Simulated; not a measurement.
# BW5: from a guess to a relaxed structure, part 2 of 2

The task: take a trial cell of BW5 to zero force and stress.

DFT PBE, scalar-relativistic, plane waves, PAW.

**4. Full relaxation**

The end of the coarse run is made exact in the group found at a tolerance of 0.06 Å and reduced to its primitive cell.

The input, input.yaml:

```yaml
crystal:
  lattice:
    - [0.0, 3.6594690796, 3.6594690796]
    - [3.6594690796, 0.0, 3.6594690796]
    - [3.6594690796, 3.6594690796, 0.0]
  atoms:
    - { symbol: B, position: [0.0, 0.0, 0.0] }
    - { symbol: W, position: [0.25, 0.25, 0.25] }
    - { symbol: W, position: [0.625522732, 0.625522732, 0.625522732] }
    - { symbol: W, position: [0.1234318041, 0.625522732, 0.625522732] }
    - { symbol: W, position: [0.625522732, 0.625522732, 0.1234318041] }
    - { symbol: W, position: [0.625522732, 0.1234318041, 0.625522732] }
basis:
  ecutwfc: 420
kpoints:
  mp_grid: { grid: [10, 10, 10] }
hamiltonian:
  xc: pbe
scf:
  occupations: { method: gaussian, width: 0.1 }
output:
  forces: true
  stress: true
  eigenvalues: true
  write_density: true
  write_potential: true
  elf: true
  volumetric_format: npy
relax:
  adjacent_minimum: "off"
  f_tol: 0.01
  max_steps: 80
  cell: { stress_tol: 0.05 }
```

The run is started by

```sh
$ dft run input.yaml --threads 1 --pin off --max-ram 2560MiB --backend cpu --events-out ev --progress --plain --runs-dir out
```

Standard output:

```text
Warning: RAYON_NUM_THREADS=1 ignored (pool sized by the plan → 1); use --threads N
Engine: dft, x86_64-unknown-linux-gnu
Pseudopotentials: kind: paw
Pseudopotential: B, paw, valence charge 3, recommended cutoff 420 eV (normal), B.paw
Pseudopotential: W, paw, valence charge 14, recommended cutoff 420 eV (normal), W.paw
Functional definition: PBE
  parameter kappa = 0.804
  parameter beta = 0.06672455060314922
  exchange = pbe_x(kappa = kappa, mu = beta*pi^2/3)
  correlation = pbe_c(beta = beta)
Crystal: 6 atoms, lattice volume = 98.013 Å³
Basis set: ecut = 420 eV, 1917 PW (Γ), exchange–correlation on 72×72×72 points (8 copies of the dense FFT grid, shifted against one another)
Bands: 44, of which v1, the nominal top of the filled ones, is band 37 counted from 1 (36 counted from 0)
Symmetry: 24 space group operations
Space group: F-43m (ITA 216), of the structure as read, at distance tolerance 4.6e-5 Å
k-points: 47 of 1000 (time reversal used)
Non-local potential: B, projectors of the file, l = 0: 2, l = 1: 2, l = 2: 1
Non-local potential: W, projectors of the file, l = 0: 3, l = 1: 2, l = 2: 2, l = 3: 1
PAW form: soft (Blöchl's): semilocal exchange-correlation on the pseudo side does not see the compensation charge
PAW one-centre angular grid: B, 110 points (default); XC on 64 Gauss nodes
PAW one-centre angular grid: W, 590 points (default); XC on 64 Gauss nodes
Initial density: superposition of atomic densities (neutral atoms: chi_scale 0, normalization atom), corrected by the library's trained network
Initial wavefunctions: pseudopotential atomic-orbital guess
Functional: x = pbe(κ = 0.804, μ = 0.2195149727645171), c = pbe(β = 0.06672455060314922)
SCF iter   1: F=—  HF=-52073.369179 eV  |F-HF|=—  |Δ(HF+E_count)|=         —  Δρ=1.24e-2  dr2=4.28e-1  ethr=1.77e-3  ⟨swp⟩=4.6  Hψ=7903  notcnv=0
preconditioner: auto → Kerker (q_TF=auto, 2.598 Å⁻¹)  [metal: Δε(μ)=0.019 eV  Ē_g=4.952 eV  σ=0.100 eV  W_gap=0.11  n_scr=26 (ndim 8)  ℏωp=21.5 eV  f_vac=0.000  D(μ)=2.86/eV (n_scr^D=14)]
SCF iter   2: F=—  HF=-52073.317278 eV  |F-HF|=—  |Δ(HF+E_count)|=   5.19e-2  Δρ=6.59e-3  dr2=1.18e-1  ethr=5.86e-4  ⟨swp⟩=1.0  Hψ=2445  notcnv=0  defer=1
SCF iter   3: F=—  HF=-52073.296541 eV  |F-HF|=—  |Δ(HF+E_count)|=   2.07e-2  Δρ=9.08e-4  dr2=8.80e-4  ethr=1.61e-4  ⟨swp⟩=2.0  Hψ=2646  notcnv=0  defer=1
SCF iter   4: F=—  HF=-52073.296344 eV  |F-HF|=—  |Δ(HF+E_count)|=   1.97e-4  Δρ=1.84e-4  dr2=4.74e-5  ethr=1.21e-6  ⟨swp⟩=2.0  Hψ=2757  notcnv=0  defer=1
SCF iter   5: F=—  HF=-52073.296350 eV  |F-HF|=—  |Δ(HF+E_count)|=   5.99e-6  Δρ=4.79e-5  dr2=3.24e-6  ethr=6.49e-8  ⟨swp⟩=2.0  Hψ=2724  notcnv=0  defer=55
SCF iter   6: F=-52073.296349 eV  HF=-52073.296350 eV  |F-HF|=1.92e-8  |Δ(HF+E_count)|=   4.36e-7  Δρ=6.79e-6  dr2=4.88e-8  ethr=1.37e-10  ⟨swp⟩=13.0  Hψ=15854  notcnv=0
SCF 1 converged in 6 iterations: F = -52073.296349 eV  dr2 = 4.88e-8
relax step   1: F+E_penalty+E_count = -52073.29634949 eV  Δ(F+E_penalty+E_count) = +0.000e0 eV  max|allowed force component| = 2.655e-2 eV/Å  Δτ_max = 0.0000 Å  P = +0.185 GPa  Ω = 98.013 Å³  (6 SCF iters, dr2 threshold 1.00e-7 eV, accepted)
Crystal: 6 atoms, lattice volume = 98.225 Å³
Initial density: handed on by an earlier stage of this run
Initial wavefunctions: those handed on with the density
iter 1 solved again at ethr=4.27e-7 eV; its pass at ethr=3.10e-3 eV (dr2=3.12e-4 eV) is discarded
SCF iter   1: F=—  HF=-52073.296240 eV  |F-HF|=—  |Δ(HF+E_count)|=         —  Δρ=3.96e-4  dr2=3.27e-4  ethr=4.27e-7  ⟨swp⟩=3.0  Hψ=9501  notcnv=0
preconditioner: auto → Kerker (q_TF=auto, 2.597 Å⁻¹)  [metal: Δε(μ)=0.040 eV  Ē_g=4.920 eV  σ=0.100 eV  W_gap=0.22  n_scr=26 (ndim 8)  ℏωp=21.5 eV  f_vac=0.000  D(μ)=3.06/eV (n_scr^D=14)]
SCF iter   2: F=—  HF=-52073.296200 eV  |F-HF|=—  |Δ(HF+E_count)|=   3.96e-5  Δρ=2.19e-4  dr2=1.01e-4  ethr=4.27e-7  ⟨swp⟩=1.1  Hψ=2072  notcnv=0
SCF iter   3: F=—  HF=-52073.296178 eV  |F-HF|=—  |Δ(HF+E_count)|=   2.17e-5  Δρ=2.24e-5  dr2=7.82e-7  ethr=1.38e-7  ⟨swp⟩=2.0  Hψ=2796  notcnv=0
SCF iter   4: F=—  HF=-52073.296160 eV  |F-HF|=—  |Δ(HF+E_count)|=   1.79e-5  Δρ=6.25e-6  dr2=2.86e-8  ethr=1.07e-9  ⟨swp⟩=2.0  Hψ=2952  notcnv=0
iter 5 did not close the SCF: its close was put off for the readings that it lacked (scf_convergence_deferred on its scf_iter line)
SCF iter   5: F=-52073.296160 eV  HF=-52073.296160 eV  |F-HF|=5.38e-10  |Δ(HF+E_count)|=   2.36e-9  Δρ=1.08e-6  dr2=1.35e-9  ethr=3.92e-11  ⟨swp⟩=2.4  Hψ=3088  notcnv=0
SCF iter   6: F=-52073.296160 eV  HF=-52073.296160 eV  |F-HF|=2.91e-11  |Δ(HF+E_count)|=  1.96e-10  Δρ=2.30e-7  dr2=7.06e-11  ethr=1.85e-12  ⟨swp⟩=5.0  Hψ=10780  notcnv=0
SCF 2 converged in 6 iterations: F = -52073.296160 eV  dr2 = 7.06e-11
relax step   2: F+E_penalty+E_count = -52073.29616041 eV  Δ(F+E_penalty+E_count) = +1.891e-4 eV  max|allowed force component| = 2.427e-2 eV/Å  Δτ_max = 0.0014 Å  P = -0.328 GPa  Ω = 98.225 Å³  energy of the carried Pulay correction = -1.047e-4 eV  (6 SCF iters, dr2 threshold 8.57e-8 eV, rejected (line search))
Crystal: 6 atoms, lattice volume = 98.090 Å³
iter 1 solved again at ethr=1.33e-7 eV; its pass at ethr=3.10e-3 eV (dr2=9.70e-5 eV) is discarded
SCF iter   1: F=—  HF=-52073.296428 eV  |F-HF|=—  |Δ(HF+E_count)|=         —  Δρ=2.10e-4  dr2=9.96e-5  ethr=1.33e-7  ⟨swp⟩=2.0  Hψ=9428  notcnv=0
preconditioner: auto → Kerker (q_TF=auto, 2.597 Å⁻¹)  [metal: Δε(μ)=0.007 eV  Ē_g=4.927 eV  σ=0.100 eV  W_gap=0.04  n_scr=26 (ndim 8)  ℏωp=21.5 eV  f_vac=0.000  D(μ)=3.07/eV (n_scr^D=14)]
SCF iter   2: F=—  HF=-52073.296424 eV  |F-HF|=—  |Δ(HF+E_count)|=   4.15e-6  Δρ=1.15e-4  dr2=2.94e-5  ethr=1.33e-7  ⟨swp⟩=1.0  Hψ=2069  notcnv=0
SCF iter   3: F=—  HF=-52073.296410 eV  |F-HF|=—  |Δ(HF+E_count)|=   1.38e-5  Δρ=1.35e-5  dr2=3.29e-7  ethr=4.03e-8  ⟨swp⟩=2.0  Hψ=2787  notcnv=0
SCF iter   4: F=—  HF=-52073.296423 eV  |F-HF|=—  |Δ(HF+E_count)|=   1.30e-5  Δρ=3.68e-6  dr2=1.22e-8  ethr=4.51e-10  ⟨swp⟩=2.0  Hψ=2850  notcnv=0
SCF iter   5: F=—  HF=-52073.296423 eV  |F-HF|=—  |Δ(HF+E_count)|=   1.52e-9  Δρ=6.51e-7  dr2=5.27e-10  ethr=1.67e-11  ⟨swp⟩=2.0  Hψ=2758  notcnv=0
SCF iter   6: F=-52073.296423 eV  HF=-52073.296423 eV  |F-HF|=3.64e-11  |Δ(HF+E_count)|=  8.00e-11  Δρ=1.29e-7  dr2=2.47e-11  ethr=1.00e-12  ⟨swp⟩=6.4  Hψ=9788  notcnv=0
SCF 3 converged in 6 iterations: F = -52073.296423 eV  dr2 = 2.47e-11
relax step   3: F+E_penalty+E_count = -52073.29642341 eV  Δ(F+E_penalty+E_count) = -7.393e-5 eV  max|allowed force component| = 2.284e-5 eV/Å  Δτ_max = 0.0007 Å  P = -0.001 GPa  Ω = 98.090 Å³  energy of the carried Pulay correction = -3.785e-5 eV  (6 SCF iters, accepted)
Initial wavefunctions: pseudopotential atomic-orbital guess (no wavefunctions were taken with the density)
iter 1 solved again at ethr=5.10e-8 eV; its pass at ethr=3.10e-3 eV (dr2=3.73e-5 eV) is discarded
SCF iter   1: F=—  HF=-52073.296445 eV  |F-HF|=—  |Δ(HF+E_count)|=         —  Δρ=1.61e-6  dr2=3.59e-10  ethr=5.10e-8  ⟨swp⟩=3.9  Hψ=13389  notcnv=0
eigensolver tolerance schedule: the retry pair's looser diagonalisation over-reported the residual by 103699.55 of it (diagonalisation noise at an unbounded share of the residual, at the tolerance the schedule requests for it); recorded, not acted on — ethr = c·dr2/N_el stays at c = 1.0e-1
preconditioner: auto → Kerker (q_TF=auto, 2.597 Å⁻¹)  [metal: Δε(μ)=0.035 eV  Ē_g=4.927 eV  σ=0.100 eV  W_gap=0.19  n_scr=26 (ndim 8)  ℏωp=21.5 eV  f_vac=0.000  D(μ)=3.07/eV (n_scr^D=14)]
SCF iter   2: F=—  HF=-52073.296458 eV  |F-HF|=—  |Δ(HF+E_count)|=   1.30e-5  Δρ=1.24e-6  dr2=2.61e-10  ethr=1.00e-12  ⟨swp⟩=4.0  Hψ=6098  notcnv=0
iter 3 did not close the SCF: its close was put off for the readings that it lacked (scf_convergence_deferred on its scf_iter line)
SCF iter   3: F=-52073.296458 eV  HF=-52073.296458 eV  |F-HF|=7.28e-12  |Δ(HF+E_count)|=  8.00e-11  Δρ=3.92e-7  dr2=2.78e-11  ethr=1.00e-12  ⟨swp⟩=1.0  Hψ=2068  notcnv=0
iter 4 did not close the SCF: its close was put off for the readings that it lacked (scf_convergence_deferred on its scf_iter line)
SCF iter   4: F=-52073.296458 eV  HF=-52073.296458 eV  |F-HF|=0.00e0  |Δ(HF+E_count)|=  7.28e-12  Δρ=2.78e-8  dr2=4.33e-13  ethr=1.00e-12  ⟨swp⟩=1.0  Hψ=2068  notcnv=0
iter 5 did not close the SCF: its close was put off for the readings that it lacked (scf_convergence_deferred on its scf_iter line)
SCF iter   5: F=-52073.296458 eV  HF=-52073.296458 eV  |F-HF|=1.46e-11  |Δ(HF+E_count)|=  7.28e-12  Δρ=7.10e-9  dr2=8.99e-14  ethr=1.00e-12  ⟨swp⟩=1.0  Hψ=2068  notcnv=0
iter 6 did not close the SCF: its close was put off for the readings that it lacked (scf_convergence_deferred on its scf_iter line)
SCF iter   6: F=-52073.296458 eV  HF=-52073.296458 eV  |F-HF|=3.64e-11  |Δ(HF+E_count)|=  2.18e-11  Δρ=3.11e-9  dr2=5.05e-15  ethr=1.00e-12  ⟨swp⟩=1.0  Hψ=2068  notcnv=0
SCF iter   7: F=-52073.296458 eV  HF=-52073.296458 eV  |F-HF|=0.00e0  |Δ(HF+E_count)|=  2.91e-11  Δρ=1.24e-9  dr2=7.72e-16  ethr=1.00e-12  ⟨swp⟩=2.7  Hψ=5253  notcnv=0
SCF 4 converged in 7 iterations: F = -52073.296458 eV  dr2 = 7.72e-16
relax step   4: F+E_penalty+E_count = -52073.29645830 eV  Δ(F+E_penalty+E_count) = -3.489e-5 eV  max|allowed force component| = 2.343e-5 eV/Å  Δτ_max = 0.0000 Å  P = -0.001 GPa  Ω = 98.090 Å³  stress off target by 1.35e-3 GPa  SCF on the basis re-selected at this cell (its energy is not comparable with the rows above)  (7 SCF iters)
basis re-selected at this cell: Δ(F+E_penalty+E_count) = -3.489e-5 eV, ΔP = +0.000 GPa vs the last step (what re-selecting the basis moved, of the pressure what is left beyond the Pulay correction that the steps carried, after the strain that the cell walked since its last selection, with what the two solves' SCF thresholds leave and, on support functions, any second-order correction that the steps lacked; it is no measure of the basis error at this ecutwfc). This SCF's stress stands 1.35e-3 GPa from its target on what of the cell is left free (relax.cell.stress_tol is 5.00e-2 GPa) and its largest allowed force component is 2.34e-5 eV/Å (relax.f_tol is 1.00e-2 eV/Å): within both
SCF converged after 7 iterations
Free energy (F): -52073.296458 eV
Harris-Foulkes:  -52073.296458 eV  (|F-HF|=0.00e0)
Internal energy: -52073.281093 eV  (E = F + TS)
E sigma→0 (E₀):  -52073.288776 eV
Entropy (-TS):   -0.015366 eV (-2.561 meV/atom)
Fermi energy:    18.677882 eV
--- Per-component energies (eV) ---
  E_band       = -635.500345
  E_kinetic    = 2286.613391
  E_local      = -4294.083757  (includes V_loc(G=0)·N_el)
  E_nonlocal   = 20.350521
  E_hartree    = 1602.084948
  E_xc         = -1360.481207
  E_vxc        = -1223.889624  (∫ρ·V_xc dr)
  E_paw        = -42892.071697  (= ΣΔE_a)
  E_vpaw       = -628.660478  (= ΣTr[D̂ρ^β])
  E_aug_tail   = -0.000294  (compensation charges beyond the density's cutoff)
  E_ewald      = -7435.692998
  E_smearing   = -0.015366  (= −TS)
  E_closure    = 0.000000  (closes the sum)
  Σ components = -52073.296458   (vs F -52073.296458, Δ=0.00e0)
--- Forces (eV/Å), atoms counted from 1 ---
  atom   1  B     -0.00000000     0.00000000     0.00000000
  atom   2  W      0.00000000    -0.00000000     0.00000000
  atom   3  W     -0.00002343    -0.00002343    -0.00002343
  atom   4  W     -0.00002343     0.00002343     0.00002343
  atom   5  W      0.00002343     0.00002343    -0.00002343
  atom   6  W      0.00002343    -0.00002343     0.00002343
  max |Σ_I F_I| component: 1.61e-16 eV/Å
--- Stress (GPa, compression-positive) ---
       -0.001350       0.000000       0.000000
        0.000000      -0.001350      -0.000000
        0.000000       0.000000      -0.001350
  P = ⅓ Tr σ = -0.0013 GPa (-0.013 kbar)
--- Band table (eV; the first three rows and the last of 47) ---
  k-point 0: bands = ["-55.7191", "-55.3141", "-55.0761", "-55.0761", "-55.0761", "-21.0194", "-20.1581", "-20.1581", "-20.1581", "-19.7874", "-19.7874", "-19.7874", "-19.7818", "-19.7818", "-18.9785", "-18.9785", "-18.9785", "-18.6268", "-18.6268", "-18.6268", "9.0360", "11.2527", "13.4660", "13.4660", "13.4660", "14.1691", "14.1691", "14.1691", "15.4029", "15.4029", "16.5902", "17.5907", "17.5907", "17.5907", "17.5935", "17.5935", "20.3828", "20.3828", "20.3828", "21.0868", "21.0868", "21.0868", "21.7984", "21.7984"]
  k-point 1: bands = ["-55.7190", "-55.3100", "-55.0806", "-55.0761", "-55.0761", "-20.9864", "-20.1460", "-20.1455", "-20.1455", "-19.8136", "-19.8136", "-19.7903", "-19.7448", "-19.7448", "-18.9978", "-18.9978", "-18.9784", "-18.6807", "-18.6344", "-18.6344", "9.1544", "11.3499", "13.4421", "13.5341", "13.5341", "14.0161", "14.2509", "14.2509", "15.4651", "15.4651", "16.8379", "17.3137", "17.3137", "17.5364", "17.7553", "17.7553", "20.1831", "20.3064", "20.3064", "21.0140", "21.0140", "21.0584", "21.7464", "21.9130"]
  k-point 2: bands = ["-55.7187", "-55.2982", "-55.0930", "-55.0761", "-55.0761", "-20.8961", "-20.1149", "-20.1149", "-20.1062", "-19.8250", "-19.8250", "-19.7972", "-19.6966", "-19.6966", "-19.0572", "-19.0572", "-18.9783", "-18.8340", "-18.6518", "-18.6518", "9.4941", "11.5904", "13.2966", "13.7173", "13.7173", "13.8629", "14.4809", "14.4809", "15.6535", "15.6535", "16.9165", "16.9672", "16.9672", "17.7567", "17.7918", "17.7918", "19.8283", "20.1144", "20.1144", "20.7164", "20.9041", "20.9041", "20.9858", "21.8732"]
  k-point 46: bands = ["-55.7179", "-55.2023", "-55.1915", "-55.0761", "-55.0761", "-20.2222", "-20.1713", "-19.9935", "-19.9139", "-19.9004", "-19.7803", "-19.7037", "-19.5121", "-19.4461", "-19.4405", "-19.4373", "-19.1675", "-19.1613", "-18.8221", "-18.8221", "11.4214", "12.9139", "13.2705", "13.5832", "14.6923", "15.1720", "15.2519", "15.3581", "15.4420", "15.6290", "16.0296", "16.3317", "16.6238", "17.0006", "17.3614", "17.6890", "18.4057", "18.4421", "19.0776", "19.1769", "20.4396", "20.7676", "20.8766", "21.5235"]
--- Relaxed structure (3 steps of the walk, 2 accepted, 1 SCFs on fresh bases) ---
  F+E_penalty+E_count = -52073.29645830 eV   max|allowed force component| = 2.343e-5 eV/Å   (the final SCF, on the basis selected at the relaxed cell)
  cell:  # Å, volume = 98.0896 Å³
    - [-1.2228892878949416e-33, 3.6604208309083948, 3.6604208309083948]
    - [3.6604208309083948, -8.152595252632943e-34, 3.6604208309083948]
    - [3.6604208309083948, 3.6604208309083948, -1.630519050526589e-33]
  atoms:
    - { symbol: B, position: [-2.4689455579198886e-21, -3.231175487290124e-27, -3.231175574558824e-27] }
    - { symbol: W, position: [0.25, 0.25, 0.25] }
    - { symbol: W, position: [0.6254644908027297, 0.6254644908027297, 0.6254644908027297] }
    - { symbol: W, position: [0.12360652759181046, 0.6254644908027297, 0.6254644908027297] }
    - { symbol: W, position: [0.6254644908027297, 0.6254644908027297, 0.12360652759181046] }
    - { symbol: W, position: [0.6254644908027297, 0.12360652759181046, 0.6254644908027297] }
```

It took 2.2 min on 1 thread of AMD EPYC 7R43 (Zen 3), shared host; peak memory 0.49 GiB.

Relaxation path:

| step | energy from step 1 (eV/cell) | largest force component (eV/Å) | pressure (GPa) | volume (Å³) |
| --- | --- | --- | --- | --- |
| 1 | 0.0000 | 0.0266 | 0.19 | 98.01 |
| 2 | 0.0002 | 0.0243 | -0.33 | 98.22 |
| 3 | -0.0001 | 0.0000 | 0.00 | 98.09 |
| 4 | -0.0001 | 0.0000 | 0.00 | 98.09 |

Step 1 is the start. Step 4 repeats the geometry before it on a plane-wave basis chosen anew for that cell, so its energy need not be comparable with the rows above. Step 2 was tried and not accepted.

Lengths and angles in the start's conventional setting:

|  | before | after | change |
| --- | --- | --- | --- |
| a (Å) | 7.319 | 7.321 | 0.0 % |
| b (Å) | 7.319 | 7.321 | 0.0 % |
| c (Å) | 7.319 | 7.321 | 0.0 % |
| volume (Å³/atom) | 16.34 | 16.35 | +0.1 % |
| shortest distance (Å) | 2.577 | 2.579 | +0.1 % |
| space group (0.01 Å) | F-43m | F-43m | same |

The run keeps the 24 symmetry operations of the start, so it could not have lowered the symmetry.

The maps below are laid out on this run's own conventional cell (a, b, c = 7.321, 7.321, 7.321 Å).

Density in a lattice plane of the grid's cell (edges 7.32 and 7.32 Å, at 0.125 of the third edge), which holds W.

Ten even steps from '0' (0.14 e/Å³) to '9' (5.30 e/Å³):
```
000000000000036762000000
000000000000159995100000
000000000000159996100000
000000100000026763100000
000001110000001110001110
000000100000000000136762
100000000000000000169995
100000000000000000159995
000000000000000000026763
001110000000000000001110
036762000000000000000000
159995100000000000000000
159996100000000000000000
026763100000000000100000
001110001110000001110000
000000136762000000100000
000000169995100000000000
000000159995100000000000
000000026763000000000000
000000001110001110000000
```
Columns run along the first of these edges and rows up along the second, over one cell in 24 and 20 even steps from the bottom left corner. Atoms in the plane (fractional): W at (0.13, 0.37), W at (0.63, 0.87), W at (0.37, 0.13), W at (0.87, 0.63).

ELF in the same plane.

Ten even steps from '0' (0.12) to '9' (0.69):
```
886433444344269995013578
653212356763397279213556
432000134673287279325544
232002332463159996344211
144214541244102333433320
136422320023211244369995
237643100023444552397278
336765321235665531297279
244344433468887531059996
332321123579997532112223
269995013578886433444344
397279213556653212356763
287279325544432000134673
159996344211232002332463
102333433320144214541244
211244369995136422320023
444552397278237643100023
665531297279336765321235
887531059996244344433468
997532112223332321123579
```
Columns run along the first of these edges and rows up along the second, over one cell in 24 and 20 even steps from the bottom left corner. Atoms in the plane (fractional): W at (0.13, 0.37), W at (0.63, 0.87), W at (0.37, 0.13), W at (0.87, 0.63).

Both are smooth fields of the valence electrons: close to the nuclei they are not physical.

Outside the cores ELF peaks at 0.74 in the shell around B, 0.8 Å from B; 0.58 between the atoms, 1.6 Å from W.

**5. Summary of results**

This closing draws on all 2 parts. Changes of volume or cell count from the first structure of part 1.

| quantity | value |
| --- | --- |
| symmetry at the end (tolerance 0.05 Å) | space group F-43m (No. 216) |
| conventional cell | a = 7.321 Å, b = 7.321 Å, c = 7.321 Å, α = 90.00°, β = 90.00°, γ = 90.00° |
| volume | 16.35 Å³/atom |
| energy over the elements | +1.12 eV/atom |
| gap on the mesh | none (metal) |

The space group F-43m (No. 216) is kept, and the volume per atom grows by 11.6 % from the first guess. The formation energy is positive, so the separate elements lie lower. No finished test with a distortion of lower symmetry is shown, so the end may be a saddle point. The runs treat W without spin-orbit coupling.
